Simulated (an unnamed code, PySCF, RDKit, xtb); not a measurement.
**C2H5AlClF: a search for the lowest isomer**

Given the formula C2H5AlClF and nothing else, which arrangement of the atoms is the most stable in the gas at 298.15 K, and what are its properties?

Plan: many cheap relaxations first (GFN2-xTB), then density-functional screening, relaxation at B3LYP/6-31G*, vibrations and a final energy. The numbers are computed, not measured.

7 further runs of the same task are left out: 7 set aside as unsound or not needed.

**1. Possible bonding patterns**

A program enumerates the bonding patterns with one Lewis structure each (two rings at most, one unusual centre or charged pair), with their diastereomers. O–O, O–halogen and N–halogen bonds and N–N–N chains are not drawn. That gives 14 candidates.

```csv
label,SMILES,spin
c053,F[CH2][AlH][CH2]Cl,singlet
c179,FC[C@H]([AlH2])Cl,singlet
c194,[CH3][AlH][C@H](F)Cl,singlet
c286,FC[CH2][AlH][Cl],singlet
c378,C[C@](F)([AlH2])Cl,singlet
c664,C[CH2][Al]([F])[Cl],singlet
c678,[CH3][Al]([F])[CH2]Cl,singlet
c685,[CH2+][Al@-]([CH3])([F])[Cl],singlet
c730,C[C@H](Cl)[AlH][F],singlet
c781,[CH3][Al]([Cl])[CH2]F,singlet
c802,F[C@H]([AlH2])CCl,singlet
c821,C[C@H](F)[AlH][Cl],singlet
c825,F[C@H](Cl)[CH2][AlH2],singlet
c985,[F][AlH][CH2]CCl,singlet
```

Candidates are built by distance geometry, with a force field where one applies, in up to four conformers (letters a to d). 6 starts with atoms placed at random are added, to find patterns that the rules miss.

**2. First filter: tight binding**

All 44 starts are relaxed the same way. One of them, c180 (atoms placed at random), in full:

The input, start.xyz:

```xyz
10
c180
C     -1.417090    -0.720850    -1.458850
C     -2.167180     0.515830    -0.985860
Al     0.133760    -0.156310     0.457150
Cl    -1.792080    -1.204050     1.098730
F     -1.967190    -0.214130     0.100010
H      0.079450    -1.188780     2.057720
H      1.568180    -0.694160     0.227730
H     -0.386100     1.243300    -0.775680
H     -1.102030     1.541750     0.095480
H     -1.780310     0.334940     1.003120
```

Launch:

```console
xtb start.xyz --gfn 2 --opt
```

Output, shortened:

```text
* xtb version 6.7.1
[...]
          :  # basis functions                  37          :
[...]
          :  # electrons                        30          :
[...]
          :  Hamiltonian                  GFN2-xTB          :
[...]
          :  net charge                          0          :
          :  unpaired electrons                  0          :
[...]
   *** convergence criteria satisfied after 24 iterations ***
[...]
   *** GEOMETRY OPTIMIZATION CONVERGED AFTER 118 ITERATIONS ***
[...]
   *** convergence criteria satisfied after 3 iterations ***
[...]
         ::                     SUMMARY                     ::
         :::::::::::::::::::::::::::::::::::::::::::::::::::::
         :: total energy             -17.196373120869 Eh    ::
         :: gradient norm              0.000673948984 Eh/a0 ::
         :: HOMO-LUMO gap              4.912984093414 eV    ::
         ::.................................................::
         :: SCC energy               -17.416142426444 Eh    ::
         :: -> isotropic ES            0.053653674193 Eh    ::
         :: -> anisotropic ES          0.008483029099 Eh    ::
         :: -> anisotropic XC          0.020458257215 Eh    ::
         :: -> dispersion             -0.005260135850 Eh    ::
         :: repulsion energy           0.219769305575 Eh    ::
         :: add. restraining           0.000000000000 Eh    ::
         :: total charge              -0.000000000000 e     ::
         :::::::::::::::::::::::::::::::::::::::::::::::::::::
[...]
        15        2.0000           -0.4202899             -11.4367 (HOMO)
        16                         -0.2397411              -6.5237 (LUMO)
[...]
          | TOTAL ENERGY              -17.196373120869 Eh   |
          | GRADIENT NORM               0.000673948984 Eh/α |
          | HOMO-LUMO GAP               4.912984093414 eV   |
           -------------------------------------------------
[...]
```

**3. Distinct minima at GFN2-xTB**

44 of the 44 relaxations converged; 12 ended on a minimum already found. 32 distinct structures remain, the lowest 22 here:

```csv
label,start,SMILES after,spin,energy (kcal/mol),note
c664a,drawn,C[CH2][Al]([F])[Cl],singlet,0.0,
c664b,drawn,C[CH2][Al]([F])[Cl],singlet,0.0,
c681,random,[CH2][CH2].[F][AlH][Cl] ‡,singlet,9.6,fell apart
c985d,drawn,[F][AlH]1[CH2][CH2][Cl]1 ‡,singlet,27.9,bonds changed
c730b,drawn,[CH3][CH]1[Cl][AlH]1[F] ‡,singlet,31.0,bonds changed
c730a,drawn,[CH3][CH]1[Cl][AlH]1[F] ‡,singlet,31.7,bonds changed
c985b,drawn,[F][AlH][CH2]CCl,singlet,41.9,
c985a,drawn,[F][AlH][CH2]CCl,singlet,42.8,
c286d,drawn,[Cl][AlH]1[CH2][CH2][F]1 ‡,singlet,46.0,bonds changed
c678a,drawn,[CH3][Al]1([F])[CH2][Cl]1 ‡,singlet,47.6,bonds changed
c821a,drawn,[CH3][CH]1[F][AlH]1[Cl] ‡,singlet,48.2,bonds changed
c821b,drawn,[CH3][CH]1[F][AlH]1[Cl] ‡,singlet,48.8,bonds changed
c286a,drawn,FC[CH2][AlH][Cl],singlet,53.8,
c904,random,[CH2][CH][AlH]([F])[ClH] ‡,singlet,54.0,
c781a,drawn,[CH3][Al]1([Cl])[CH2][F]1 ‡,singlet,64.7,bonds changed
c781b,drawn,[CH3][Al]1([Cl])[CH2][F]1 ‡,singlet,64.9,bonds changed
c180,random,[CH][C][Al]([F])[Cl].[H][H].[H][H] ‡,singlet,81.0,fell apart
c378a,drawn,[CH3][C]1([F])[AlH2][Cl]1 ‡,singlet,84.9,bonds changed
c825c,drawn,[F][CH]1[CH2][AlH2][Cl]1 ‡,singlet,85.2,bonds changed
c802b,drawn and random,[CH2]1[Cl][AlH2]2[F][CH]12 ‡,singlet,87.0,bonds changed
c802c,drawn,[CH2]1[Cl][AlH2]2[F][CH]12 ‡,singlet,87.0,bonds changed
c179c,drawn,[F][CH2][CH]1[AlH2][Cl]1 ‡,singlet,88.8,bonds changed
```

‡ marks the bonded skeleton alone, with all bonds drawn single: no Lewis structure was assigned that passes a check against the bond lengths.

**4. Second filter: single points**

A choice of the minima (the low ones first, few conformers of a pattern, up to a cap) and the lowest that fell apart get a single point at r2SCAN-D4/def2-SVP on the tight-binding geometry, and one at HF/STO-3G for comparison. The lowest singlets are also tried as triplets at the same geometry (label ending in t). The first, c664a:

The input, input.yaml:

```yaml
basis:
  gaussian:
    orbitals: def2-SVP
crystal:
  periodic: [false, false, false]
  atoms:
    - {symbol: C, position_ang: [-1.401076, 0.473502, 0.336171]}
    - {symbol: C, position_ang: [0.005310, 0.460432, -0.271817]}
    - {symbol: Al, position_ang: [0.148449, 1.589677, -1.915604]}
    - {symbol: Cl, position_ang: [-1.352632, 2.669309, -2.749515]}
    - {symbol: F, position_ang: [1.626288, 1.646228, -2.663696]}
    - {symbol: H, position_ang: [-1.442332, -0.149759, 1.229360]}
    - {symbol: H, position_ang: [-1.695021, 1.484505, 0.612050]}
    - {symbol: H, position_ang: [-2.134518, 0.098837, -0.375217]}
    - {symbol: H, position_ang: [0.733159, 0.800358, 0.473414]}
    - {symbol: H, position_ang: [0.297813, -0.569536, -0.505127]}
hamiltonian:
  xc: {name: r2SCAN}
  dispersion: d4
scf:
  lower_state_search: "off"
```

Launch:

```console
dft run input.yaml --threads 1 --pin off --max-ram 2610MiB --events-out events.jsonl --progress --plain --runs-dir runs
```

Output, shortened:

```text
Warning: RAYON_NUM_THREADS=1 ignored (pool sized by the plan → 1); use --threads N
Functional definition: r2SCAN
  name "r2SCAN"
[...]
1142 factors; their error is unknown
[...]
mean field -23982.48368062 eV, -881.3400193514 hartree, gradient 3.4e-6 eV, S^2 0.000000; 0 other end points of the search recorded, 0 dependent functions left out
reference -23982.48369227 eV, -881.3400197795 hartree; 28, 28 occupied and 75, 75 virtual orbitals, 1142 factors
Total energy: -23982.53348083 eV, -881.3418494755 hartree
Checks for a lower state left out: stability, starts, cluster_reference, orbital_swaps, neighbouring_geometries, increment
```

It took 3.6 s on 1 thread of Arm Neoverse V1, shared host.

Relative energies in kcal/mol, each column from its lowest structure that stays in one piece:

```csv
label,SMILES,spin,GFN2-xTB,HF/STO-3G,r2SCAN-D4/def2-SVP
c664a,C[CH2][Al]([F])[Cl],singlet,0.0,0.0,0.0
c664b,C[CH2][Al]([F])[Cl],singlet,0.0,0.4,0.1
c681,[CH2][CH2].[F][AlH][Cl] ‡,singlet,9.6,56.8,26.2
c985d,[F][AlH]1[CH2][CH2][Cl]1 ‡,singlet,27.9,64.9,51.0
c730a,[CH3][CH]1[Cl][AlH]1[F] ‡,singlet,31.7,66.8,52.6
c730b,[CH3][CH]1[Cl][AlH]1[F] ‡,singlet,31.0,67.3,52.8
c664at,C[CH2][Al]([F])[Cl],triplet,–,–,135.7
c985dt,[F][AlH]1[CH2][CH2][Cl]1 ‡,triplet,–,–,184.2
```

‡ marks the bonded skeleton alone, with all bonds drawn single: no Lewis structure was assigned that passes a check against the bond lengths.

**5. Relaxing the best candidates**

3 candidates are relaxed at B3LYP/6-31G* (chosen among the lowest in one piece). The first, c664a:

input.yaml: that of step 4 with these lines changed.

```diff
@@ -2,3 +2,3 @@
   gaussian:
-    orbitals: def2-SVP
+    orbitals: 6-31G_st_-spherical.json
 crystal:
@@ -17,5 +17,6 @@
 hamiltonian:
-  xc: {name: r2SCAN}
-  dispersion: d4
+  xc: {name: B3LYP}
 scf:
-  lower_state_search: "off"
+  lower_state_search: off
+relax:
+  f_tol: 0.003
```

The basis set 6-31G* is read from a file made from the Basis Set Exchange's data (not shown).

Launch:

```console
dft run input.yaml --threads 1 --pin off --max-ram 2610MiB --events-out events.jsonl --progress --plain --runs-dir runs
```

Output, shortened:

```text
Warning: RAYON_NUM_THREADS=1 ignored (pool sized by the plan → 1); use --threads N
[...]
Functional definition: B3LYP
  name "B3LYP"
[...]
993 factors; integrals over basis functions are off by at most 3.7e-4 eV
[...]
mean field -23996.04988834 eV, -881.8385682896 hartree, gradient 3.6e-6 eV, S^2 0.000000; 0 other end points of the search recorded, 0 dependent functions left out
[...]
Atom 6 at    -1.730814     1.473684     0.648141 Å, force     0.000090    -0.000332     0.000101 eV/Å
Atom 7 at    -2.171951     0.084797    -0.342673 Å, force    -0.000100    -0.000067     0.000228 eV/Å
Atom 8 at     0.736852     0.826770     0.438727 Å, force    -0.000283    -0.000149    -0.000271 eV/Å
Atom 9 at     0.300333    -0.546475    -0.541849 Å, force    -0.000034    -0.000398     0.000349 eV/Å
Dipole moment:    -0.013663    -0.300838     0.427202 e Å
Checks for a lower state left out: stability, starts, cluster_reference, orbital_swaps, neighbouring_geometries, increment
```

It took 24 s on 1 thread of Arm Neoverse V1, shared host.

Energy change by step (eV): 0.0000, -0.1000, -0.1037, -0.1039, -0.1039, -0.1039.

After the run. Bond lengths: C1–C2 1.540 Å, C2–Al3 1.955 Å, Al3–Cl4 2.114 Å, Al3–F5 1.657 Å, C1–H6 1.097 Å, C1–H7 1.096 Å, C1–H8 1.096 Å, C2–H9 1.100 Å, C2–H10 1.100 Å. Some angles: C1–C2–Al3 116.5°, C2–Al3–Cl4 123.2°, C2–Al3–F5 120.8°, Cl4–Al3–F5 115.9°, C1–C2–H9 110.4°, C1–C2–H10 110.4°, Al3–C2–H9 107.0°, Al3–C2–H10 107.0°, C2–C1–H6 111.1°, C2–C1–H7 111.8°.

**6. Ranking at B3LYP/6-31G***

```csv
label,spin,r2SCAN-D4/def2-SVP (kcal/mol),"B3LYP/6-31G*, relaxed (kcal/mol)",time
c664a,singlet,0.0,0.0,24 s
c664b,singlet,0.1,0.0,68 s
c985d,singlet,51.0,47.5,1.7 min
```

c664a: Bond lengths: C1–C2 1.540 Å, C2–Al3 1.955 Å, Al3–Cl4 2.114 Å, Al3–F5 1.657 Å, C1–H6 1.097 Å, C1–H7 1.096 Å, C1–H8 1.096 Å, C2–H9 1.100 Å, C2–H10 1.100 Å. Some angles: C1–C2–Al3 116.5°, C2–Al3–Cl4 123.2°, C2–Al3–F5 120.8°, Cl4–Al3–F5 115.9°, C1–C2–H9 110.4°, C1–C2–H10 110.4°, Al3–C2–H9 107.0°, Al3–C2–H10 107.0°, C2–C1–H6 111.1°, C2–C1–H7 111.8°.

c664b: Bond lengths: C1–C2 1.541 Å, C2–Al3 1.955 Å, Al3–Cl4 2.114 Å, Al3–F5 1.657 Å, C1–H6 1.096 Å, C1–H7 1.097 Å, C1–H8 1.096 Å, C2–H9 1.100 Å, C2–H10 1.100 Å. Some angles: C1–C2–Al3 115.9°, C2–Al3–Cl4 121.9°, C2–Al3–F5 122.1°, Cl4–Al3–F5 116.0°, C1–C2–H9 110.5°, C1–C2–H10 110.5°, Al3–C2–H9 107.3°, Al3–C2–H10 107.3°, C2–C1–H6 111.8°, C2–C1–H7 111.1°.

c985d: Bond lengths: C1–C2 1.502 Å, C1–Al3 2.003 Å, C2–Cl4 1.953 Å, Al3–Cl4 2.523 Å, Al3–F5 1.668 Å, Al3–H6 1.583 Å, C1–H7 1.094 Å, C1–H8 1.095 Å, C2–H9 1.088 Å, C2–H10 1.089 Å. Some angles: C1–C2–Cl4 107.9°, C2–C1–Al3 101.9°, C1–Al3–Cl4 75.6°, C1–Al3–F5 116.4°, Cl4–Al3–F5 105.7°, C2–Cl4–Al3 74.3°, C1–C2–H9 116.0°, C1–C2–H10 117.1°, Cl4–C2–H9 101.1°, Cl4–C2–H10 101.1°.

**7. Vibrations and thermal terms**

The lowest few in one piece go on as finalists. Harmonic vibrations at B3LYP/6-31G* test each finalist and give the zero-point energy and the thermal terms. The first, c664a:

The input, input.yaml:

```yaml
crystal:
  periodic: [false, false, false]
  atoms:
    - symbol: C
      position_ang: [-1.414302, 0.468333, 0.349430]
    - symbol: C
      position_ang: [-0.011914, 0.476945, -0.287103]
    - symbol: Al
      position_ang: [0.207266, 1.559188, -1.900493]
    - symbol: Cl
      position_ang: [-1.361682, 2.682361, -2.764077]
    - symbol: F
      position_ang: [1.669536, 1.641654, -2.675942]
    - symbol: H
      position_ang: [-1.437886, -0.163705, 1.245858]
    - symbol: H
      position_ang: [-1.730814, 1.473684, 0.648141]
    - symbol: H
      position_ang: [-2.171951, 0.084797, -0.342673]
    - symbol: H
      position_ang: [0.736852, 0.826770, 0.438727]
    - symbol: H
      position_ang: [0.300333, -0.546475, -0.541849]
basis:
  gaussian:
    orbitals: 6-31G_st_-spherical.json
total_charge: 0
hamiltonian:
  xc: {name: B3LYP}
scf:
  lower_state_search: "off"
phonons: {}
```

The basis set 6-31G* is read from a file made from the Basis Set Exchange's data (not shown).

Launch:

```console
dft run input.yaml --threads 1 --pin off --max-ram 2610MiB --events-out events.jsonl --progress --plain --runs-dir runs
```

Output, shortened:

```text
Warning: RAYON_NUM_THREADS=1 ignored (pool sized by the plan → 1); use --threads N
[... 2 set-up lines as earlier in the session ...]
[...]
993 factors; integrals over basis functions are off by at most 3.7e-4 eV
[...]
mean field -23996.15383847 eV, -881.8423883863 hartree, gradient 3.5e-6 eV, S^2 0.000000; 0 other end points of the search recorded, 0 dependent functions left out
[...]
Atom 9 at     0.300333    -0.546475    -0.541849 Å, force    -0.000022    -0.000376     0.000341 eV/Å
Dipole moment:    -0.013662    -0.300838     0.427203 e Å
Vibrations: 23.75 95.84 164.08 207.45 252.98 294.06 444.70 627.16 650.79 875.40 954.42 979.10 1035.69 1256.74 1272.65 1449.12 1483.38 1529.86 1538.15 3022.37 3045.36 3054.93 3105.11 3118.83 cm⁻¹, zero-point energy 1.889639 eV
Checks for a lower state left out: stability, starts, cluster_reference, orbital_swaps, neighbouring_geometries, increment
```

Wall time 3.3 min (1 thread of Arm Neoverse V1, shared host).

**8. Zero-point energy and free-energy terms**

At 298.15 K and 1 atm, ideal gas, rigid rotor and harmonic oscillator:

```csv
label,SMILES,spin,point group,lowest mode (cm⁻¹),zero-point (kcal/mol),G − E (kcal/mol)
c664a,C[CH2][Al]([F])[Cl],singlet,Cs,24,43.6,22.6
c664b,C[CH2][Al]([F])[Cl],singlet,Cs,19,43.6,22.5
c985d,[F][AlH]1[CH2][CH2][Cl]1 ‡,singlet,C1,47,41.2,20.6
```

Chiral structures get −RT ln 2 for their mirror image.

‡ marks the bonded skeleton alone, with all bonds drawn single: no Lewis structure was assigned that passes a check against the bond lengths.

**9. Last filter: a higher level**

Single points at CCSD(T)/def2-SVP + MP2/def2-TZVPP - MP2/def2-SVP on the refined geometries decide the order.

c664a, CCSD(T)/def2-SVP:

The input, input.yaml:

```yaml
crystal:
  periodic: [false, false, false]
  atoms:
    - {symbol: C, position_ang: [-1.414302, 0.468333, 0.349430]}
    - {symbol: C, position_ang: [-0.011914, 0.476945, -0.287103]}
    - {symbol: Al, position_ang: [0.207266, 1.559188, -1.900493]}
    - {symbol: Cl, position_ang: [-1.361682, 2.682361, -2.764077]}
    - {symbol: F, position_ang: [1.669536, 1.641654, -2.675942]}
    - {symbol: H, position_ang: [-1.437886, -0.163705, 1.245858]}
    - {symbol: H, position_ang: [-1.730814, 1.473684, 0.648141]}
    - {symbol: H, position_ang: [-2.171951, 0.084797, -0.342673]}
    - {symbol: H, position_ang: [0.736852, 0.826770, 0.438727]}
    - {symbol: H, position_ang: [0.300333, -0.546475, -0.541849]}
basis:
  gaussian: {orbitals: def2-SVP}
correlation: {method: ccsd_t, frozen_orbitals: {Al: 5, C: 1, Cl: 5, F: 1, H: 0}}
```

Launch:

```console
dft run input.yaml --threads 1 --pin off --max-ram 2610MiB --events-out events.jsonl --progress --plain --runs-dir runs
```

Output, shortened:

```text
Warning: RAYON_NUM_THREADS=1 ignored (pool sized by the plan → 1); use --threads N
Functional definition: HF
  name "HF"
[...]
997 factors; integrals over basis functions are off by at most 1.3e-3 eV
[...]
mean field -23927.12418884 eV, -879.3055955526 hartree, gradient 2.8e-6 eV, S^2 0.000000; 0 other end points of the search recorded, 0 dependent functions left out
13 core orbitals not correlated: weight in the atoms' cores, before any rotation towards them, 1.000 or more for the frozen orbitals, at most 0.000 for the correlated occupied ones
reference -23927.12418884 eV, -879.3055955526 hartree; 15, 15 occupied and 75, 75 virtual orbitals, 997 factors
second order -18.09238168 eV of doubles, -0.00000000 eV of singles
cycle   1  -18.86633572 eV  change   -7.7e-1 eV  update   8.9e-2
[...]
cycle   8  -19.35343045 eV  change    2.4e-5 eV  update   3.6e-5
perturbative correction -0.43273879 eV, -0.0159028572 hartree
Total energy: -23946.91035808 eV, -880.0327238605 hartree
```

Run time: 13 s. Hardware: 1 thread of Arm Neoverse V1, shared host.

**10. c664a at MP2/def2-TZVPP**

The input, input.yaml:

```yaml
crystal:
  periodic: [false, false, false]
  atoms:
    - symbol: C
      position_ang: [-1.414302, 0.468333, 0.349430]
    - symbol: C
      position_ang: [-0.011914, 0.476945, -0.287103]
    - symbol: Al
      position_ang: [0.207266, 1.559188, -1.900493]
    - symbol: Cl
      position_ang: [-1.361682, 2.682361, -2.764077]
    - symbol: F
      position_ang: [1.669536, 1.641654, -2.675942]
    - symbol: H
      position_ang: [-1.437886, -0.163705, 1.245858]
    - symbol: H
      position_ang: [-1.730814, 1.473684, 0.648141]
    - symbol: H
      position_ang: [-2.171951, 0.084797, -0.342673]
    - symbol: H
      position_ang: [0.736852, 0.826770, 0.438727]
    - symbol: H
      position_ang: [0.300333, -0.546475, -0.541849]
basis:
  gaussian:
    orbitals: def2-TZVPP
correlation:
  method: mp2
  frozen_orbitals: {Al: 5, C: 1, Cl: 5, F: 1, H: 0}
```

Launch:

```console
dft run input.yaml --threads 1 --pin off --max-ram 2610MiB --events-out events.jsonl --progress --plain --runs-dir runs
```

Output, shortened:

```text
Warning: RAYON_NUM_THREADS=1 ignored (pool sized by the plan → 1); use --threads N
[... 2 set-up lines as earlier in the session ...]
[...]
1463 factors; integrals over basis functions are off by at most 9.9e-4 eV
[...]
mean field -23939.57203033 eV, -879.7630452900 hartree, gradient 8.3e-6 eV, S^2 0.000000; 0 other end points of the search recorded, 0 dependent functions left out
13 core orbitals not correlated: weight in the atoms' cores, before any rotation towards them, 1.000 or more for the frozen orbitals, at most 0.000 for the correlated occupied ones
reference -23939.57203033 eV, -879.7630452900 hartree; 15, 15 occupied and 219, 219 virtual orbitals, 1463 factors
second order -23.53310881 eV of doubles, -0.00000000 eV of singles
Total energy: -23963.10513914 eV, -880.6278710875 hartree
```

It took 10 s on 1 thread of Arm Neoverse V1, shared host; peak memory 0.54 GiB.

**11. c664b at CCSD(T)/def2-SVP**

The input, input.yaml:

```yaml
crystal:
  periodic: [false, false, false]
  atoms:
    - {symbol: C, position_ang: [-2.487032, 1.510981, 0.687700]}
    - {symbol: C, position_ang: [-0.977617, 1.276734, 0.484290]}
    - {symbol: Al, position_ang: [-0.411766, 0.891753, -1.346749]}
    - {symbol: Cl, position_ang: [1.613506, 0.536436, -1.838998]}
    - {symbol: F, position_ang: [-1.487045, 0.824446, -2.605684]}
    - {symbol: H, position_ang: [-2.849598, 2.360493, 0.098380]}
    - {symbol: H, position_ang: [-2.716723, 1.720178, 1.739960]}
    - {symbol: H, position_ang: [-3.077560, 0.637004, 0.391277]}
    - {symbol: H, position_ang: [-0.628849, 0.446667, 1.115560]}
    - {symbol: H, position_ang: [-0.403572, 2.149897, 0.826727]}
basis:
  gaussian:
    orbitals: def2-SVP
correlation:
  method: ccsd_t
  frozen_orbitals: {Al: 5, C: 1, Cl: 5, F: 1, H: 0}
```

Launch:

```console
dft run input.yaml --threads 1 --pin off --max-ram 2610MiB --events-out events.jsonl --progress --plain --runs-dir runs
```

Output, shortened:

```text
Warning: RAYON_NUM_THREADS=1 ignored (pool sized by the plan → 1); use --threads N
[... 2 set-up lines as earlier in the session ...]
[...]
997 factors; integrals over basis functions are off by at most 1.1e-3 eV
[...]
mean field -23927.12128428 eV, -879.3054888120 hartree, gradient 2.7e-6 eV, S^2 0.000000; 0 other end points of the search recorded, 0 dependent functions left out
13 core orbitals not correlated: weight in the atoms' cores, before any rotation towards them, 1.000 or more for the frozen orbitals, at most 0.000 for the correlated occupied ones
reference -23927.12128428 eV, -879.3054888120 hartree; 15, 15 occupied and 75, 75 virtual orbitals, 997 factors
second order -18.08463112 eV of doubles, -0.00000000 eV of singles
cycle   1  -18.86063807 eV  change   -7.8e-1 eV  update   8.9e-2
[...]
cycle   8  -19.34779619 eV  change    2.2e-5 eV  update   3.6e-5
perturbative correction -0.43202561 eV, -0.0158766482 hartree
Total energy: -23946.90110608 eV, -880.0323838559 hartree
```

Wall time 13 s (1 thread of Arm Neoverse V1, shared host).

[end of part 1 of 2]
